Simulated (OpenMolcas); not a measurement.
# C7H16 (2,4-dimethylpentane): a chain of runs

Aim: a single-point energy (HF/ANO-S-MB), then the energy (CASSCF(2,2)/ANO-S-VDZ), then the energy (CASPT2(2,2)/ANO-S-VDZ) of C7H16 (2,4-dimethylpentane). 

Program for the calculation: OpenMolcas 26.06.

## (1) The system as given

C7H16: 23 atoms, total charge 0, spin state singlet. SMILES: `CC(C)CC(C)C`. The coordinates come from a PBE0-D4/def2-TZVP relaxation. This is one conformer, not always the lowest.

Some bond lengths: C1–C2 1.522 Å, C2–C3 1.522 Å, C2–C4 1.527 Å, C4–C5 1.527 Å, C5–C6 1.522 Å, C5–C7 1.522 Å, C1–H8 1.093 Å, C1–H9 1.095 Å, C1–H10 1.092 Å, C2–H11 1.097 Å, C3–H12 1.093 Å, C3–H13 1.095 Å, C3–H14 1.093 Å, C4–H15 1.098 Å, C4–H16 1.098 Å, C5–H17 1.097 Å. Some angles: C1–C2–C3 110.6°, C1–C2–C4 112.3°, C3–C2–C4 110.0°, C2–C4–C5 116.9°, C4–C5–C6 112.3°, C4–C5–C7 110.0°, C6–C5–C7 110.6°, C1–C2–H11 108.1°, C3–C2–H11 107.6°, C4–C2–H11 108.3°.

## (2) The energy at HF/ANO-S-MB (run 1)

The input, step1.inp:

```
* C7H16 Hartree-Fock
>>> EXPORT MOLCAS_PRINT=2
&GATEWAY
COORD
23
angstrom
C       -1.538400      -1.454900      -0.144700
C       -0.086400      -1.195000      -0.519300
C        0.720000      -2.484500      -0.459000
C        0.559100      -0.134900       0.369400
C       -0.102400       1.240600       0.394500
C       -0.177700       1.869300      -0.989400
C        0.639600       2.156200       1.357700
H       -1.966600      -2.246000      -0.765600
H       -1.616100      -1.774600       0.899900
H       -2.161200      -0.566100      -0.267100
H       -0.061300      -0.837300      -1.556100
H        0.303300      -3.246400      -1.122900
H        0.720400      -2.893300       0.556700
H        1.760600      -2.317400      -0.749500
H        0.596400      -0.523700       1.396000
H        1.604800      -0.007600       0.058200
H       -1.126000       1.123700       0.771300
H       -0.782900       1.276900      -1.679000
H        0.822900       1.966800      -1.423900
H       -0.616300       2.869300      -0.940900
H        0.680200       1.727900       2.362800
H        0.158000       3.134900       1.427900
H        1.669800       2.316300       1.023200
BASIS
ANO-S-MB
GROUP
NoSym
&SEWARD
&SCF
PRORBITALS
0
```

Run with:

```
$ export MOLCAS_MEM=1860
$ pymolcas step1.inp > step1.log
```

Output, cut to the lines that bear on the results:

```text
--- Start Module: gateway ---
[...]
--- Stop Module: gateway /rc=_RC_ALL_IS_WELL_ ---
--- Start Module: seward ---
[...]
      Basis functions           51
--- Stop Module: seward /rc=_RC_ALL_IS_WELL_ ---
[...]
--- Start Module: scf ---
[...]
       Convergence after   8 Iterations
[...]
::    Total SCF energy                               -273.8190998475
[...]
      Total spin, S                                     0.0000000000
[...]
      Total electronic charge=   58.000000
      Total            charge=   -0.000000
[...]
      Dipole Moment (debye):
      Origin of the operator (angstrom)=    0.0015   -0.0003    0.0010
                   X=  2.4290E-02               Y= -5.8789E-03               Z=  1.5949E-02           Total=  2.9647E-02
      Quadrupole Moment (debye*angstrom):
[...]
--- Stop Module: scf /rc=_RC_ALL_IS_WELL_ ---
[...]
```

Wall time 6 s (1 thread of Intel Xeon Platinum 8488C (Sapphire Rapids), shared host); peak memory 0.38 GiB.

## (3) A single-point energy at CASSCF(2,2)/ANO-S-VDZ (RICD fitting) (run 2)

The input, step2.input:

```
* C7H16 CASSCF
&GATEWAY
Coord
23
angstrom
C       -1.538400      -1.454900      -0.144700
C       -0.086400      -1.195000      -0.519300
C        0.720000      -2.484500      -0.459000
C        0.559100      -0.134900       0.369400
C       -0.102400       1.240600       0.394500
C       -0.177700       1.869300      -0.989400
C        0.639600       2.156200       1.357700
H       -1.966600      -2.246000      -0.765600
H       -1.616100      -1.774600       0.899900
H       -2.161200      -0.566100      -0.267100
H       -0.061300      -0.837300      -1.556100
H        0.303300      -3.246400      -1.122900
H        0.720400      -2.893300       0.556700
H        1.760600      -2.317400      -0.749500
H        0.596400      -0.523700       1.396000
H        1.604800      -0.007600       0.058200
H       -1.126000       1.123700       0.771300
H       -0.782900       1.276900      -1.679000
H        0.822900       1.966800      -1.423900
H       -0.616300       2.869300      -0.940900
H        0.680200       1.727900       2.362800
H        0.158000       3.134900       1.427900
H        1.669800       2.316300       1.023200
Basis=ANO-S-MB
Group=NoSym
&SEWARD
&RASSCF
FileOrb=$CurrDir/step1.ScfOrb
Alter=2
1 20 29
1 30 42
Spin=1
Nactel=2 0 0
Inactive=28
Ras2=2
OrbListing=Nothing
>>> COPY $Project.RunFile RUNFIL1
>>> COPY $Project.RasOrb INPORB
&GATEWAY
Coord
23
angstrom
C       -1.538400      -1.454900      -0.144700
C       -0.086400      -1.195000      -0.519300
C        0.720000      -2.484500      -0.459000
C        0.559100      -0.134900       0.369400
C       -0.102400       1.240600       0.394500
C       -0.177700       1.869300      -0.989400
C        0.639600       2.156200       1.357700
H       -1.966600      -2.246000      -0.765600
H       -1.616100      -1.774600       0.899900
H       -2.161200      -0.566100      -0.267100
H       -0.061300      -0.837300      -1.556100
H        0.303300      -3.246400      -1.122900
H        0.720400      -2.893300       0.556700
H        1.760600      -2.317400      -0.749500
H        0.596400      -0.523700       1.396000
H        1.604800      -0.007600       0.058200
H       -1.126000       1.123700       0.771300
H       -0.782900       1.276900      -1.679000
H        0.822900       1.966800      -1.423900
H       -0.616300       2.869300      -0.940900
H        0.680200       1.727900       2.362800
H        0.158000       3.134900       1.427900
H        1.669800       2.316300       1.023200
Basis=ANO-S-VDZ
Group=NoSym
RICD
&SEWARD
>>> COPY $Project.RunFile RUNFIL2
&EXPBAS
&RASSCF
FileOrb=$Project.ExpOrb
Spin=1
Nactel=2 0 0
Inactive=28
Ras2=2
OrbListing=Nothing
OrbAppear=Compact
```

Run with:

```
$ export MOLCAS_MEM=1860
$ pymolcas step2.input > step2.log
```

Output, cut to the lines that bear on the results:

```text
--- Start Module: gateway ---
[...]
--- Stop Module: gateway /rc=_RC_ALL_IS_WELL_ ---
[...]
      Basis functions           51
[...]
      Number of active orbitals                  2
[...]
      Spin quantum number                      0.0
[...]
      Active orbitals                            2
[...]
      Number of CSFs                             3
[...]
      Number of root(s) required                 1
[...]
      Convergence after 31 iterations
[...]
      printout of CI-coefficients larger than  0.05 for root  1
      energy=    -273.832812
      conf/sym  11     Coeff  Weight
             1  20   0.99569 0.99141
             3  02  -0.09269 0.00859
      Natural orbitals and occupation numbers for root  1
      sym 1:   1.982816   0.017184
      ************************************************************************************************************************
      *                                                    Final results                                                     *
[...]
::    RASSCF root number  1 Total energy:   -273.83281242
[...]
      Basis functions           95
[...]
--- Start Module: expbas ---
[...]
--- Stop Module: expbas /rc=_RC_ALL_IS_WELL_ ---
--- Start Module: rasscf ---
[...]
      Convergence after 10 iterations
[...]
      Natural orbitals and occupation numbers for root  1
      sym 1:   1.981517   0.018483
      ************************************************************************************************************************
      *                                                    Final results                                                     *
[...]
::    RASSCF root number  1 Total energy:   -274.32102463
[...]
      Total electronic charge=   58.000000
      Total            charge=   -0.000000
[...]
      Dipole Moment (debye):
      Origin of the operator (angstrom)=    0.0015   -0.0003    0.0010
                   X= -9.9981E-02               Y=  7.5782E-03               Z= -7.3493E-02           Total=  1.2432E-01
      Quadrupole Moment (debye*angstrom):
[...]
--- Stop Module: rasscf /rc=_RC_ALL_IS_WELL_ ---
[...]
```

It took 11 s on 1 thread of Intel Xeon Platinum 8488C (Sapphire Rapids), shared host; peak memory 0.38 GiB.

## (4) A single-point energy at CASPT2(2,2)/ANO-S-VDZ (RICD fitting, ipea shift 0.25 Eh, pt2 variant SS) (run 3)

The input, step3.input:

```
>>> EXPORT MOLCAS_PRINT=2

&GATEWAY
  Coord
  23
  angstrom
  C       -1.538400      -1.454900      -0.144700
  C       -0.086400      -1.195000      -0.519300
  C        0.720000      -2.484500      -0.459000
  C        0.559100      -0.134900       0.369400
  C       -0.102400       1.240600       0.394500
  C       -0.177700       1.869300      -0.989400
  C        0.639600       2.156200       1.357700
  H       -1.966600      -2.246000      -0.765600
  H       -1.616100      -1.774600       0.899900
  H       -2.161200      -0.566100      -0.267100
  H       -0.061300      -0.837300      -1.556100
  H        0.303300      -3.246400      -1.122900
  H        0.720400      -2.893300       0.556700
  H        1.760600      -2.317400      -0.749500
  H        0.596400      -0.523700       1.396000
  H        1.604800      -0.007600       0.058200
  H       -1.126000       1.123700       0.771300
  H       -0.782900       1.276900      -1.679000
  H        0.822900       1.966800      -1.423900
  H       -0.616300       2.869300      -0.940900
  H        0.680200       1.727900       2.362800
  H        0.158000       3.134900       1.427900
  H        1.669800       2.316300       1.023200
  Basis = ANO-S-VDZ
  Group = NoSym
  RICD

&SEWARD

&RASSCF
  FileOrb = $CurrDir/step2.RasOrb
  Spin = 1
  Nactel = 2 0 0
  Inactive = 28
  Ras2 = 2
  OrbListing = Nothing
  OrbAppear = Compact

&CASPT2
  Imaginary = 0.2
```

Run with:

```
$ export MOLCAS_MEM=1860
$ pymolcas step3.input > step3.log
```

Output, cut to the lines that bear on the results:

```text
--- Start Module: gateway ---
[...]
--- Stop Module: gateway /rc=_RC_ALL_IS_WELL_ ---
[...]
      Basis functions           95
[...]
--- Start Module: rasscf ---
[...]
      Number of active orbitals                  2
[...]
      Spin quantum number                      0.0
[...]
      Active orbitals                            2
[...]
      Number of CSFs                             3
[...]
      Number of root(s) required                 1
[...]
      Convergence after  4 iterations
[...]
      printout of CI-coefficients larger than  0.05 for root  1
      energy=    -274.321025
      conf/sym  11     Coeff  Weight
             1  20   0.99537 0.99076
             3  02  -0.09613 0.00924
      Natural orbitals and occupation numbers for root  1
      sym 1:   1.981516   0.018484
      ************************************************************************************************************************
      *                                                    Final results                                                     *
[...]
::    RASSCF root number  1 Total energy:   -274.32102463
[...]
      Total electronic charge=   58.000000
      Total            charge=   -0.000000
[...]
      Dipole Moment (debye):
      Origin of the operator (angstrom)=    0.0015   -0.0003    0.0010
                   X= -9.9982E-02               Y=  7.5715E-03               Z= -7.3496E-02           Total=  1.2432E-01
      Quadrupole Moment (debye*angstrom):
[...]
--- Stop Module: rasscf /rc=_RC_ALL_IS_WELL_ ---
[...]
--- Start Module: caspt2 ---
[...]
      E2 (Variational):          -0.5811100333
      Total energy:            -274.9021346623
[...]
      Reference weight:           0.81420
[...]
::    CASPT2 Root  1     Total energy:   -274.90213466
[...]
--- Stop Module: caspt2 /rc=_RC_ALL_IS_WELL_ ---
[...]
```

Run time: 5.1 s. Hardware: 1 thread of Intel Xeon Platinum 8488C (Sapphire Rapids), shared host; peak memory 0.079 GiB.

## (5) Summary of results

| quantity | value |
| --- | --- |
| run 1, HF/ANO-S-MB: total energy | -273.81910 Eh |
| run 1, HF/ANO-S-MB: dipole moment | 0.03 D |
| run 1, HF/ANO-S-MB: HOMO energy | -14.32 eV |
| run 1, HF/ANO-S-MB: LUMO energy | 10.42 eV |
| run 1, HF/ANO-S-MB: HOMO–LUMO gap | 24.74 eV |
| run 2, CASSCF(2,2)/ANO-S-VDZ: total energy | -274.32102 Eh |
| run 2, CASSCF(2,2)/ANO-S-VDZ: dipole moment (CASSCF density) | 0.12 D |
| run 3, CASPT2(2,2)/ANO-S-VDZ: total energy | -274.90213 Eh |
| run 3, CASPT2(2,2)/ANO-S-VDZ: dipole moment (CASSCF density) | 0.12 D |

What this shows: Mulliken charges (run 1, HF/ANO-S-MB) run from -0.64 on C1 to +0.21 on H12. Mulliken charges (run 2, CASSCF(2,2)/ANO-S-VDZ) run from -0.49 on C1 to +0.17 on H18. Mulliken charges (run 3, CASPT2(2,2)/ANO-S-VDZ) of the CASSCF density run from -0.49 on C1 to +0.17 on H18; they depend strongly on the basis.
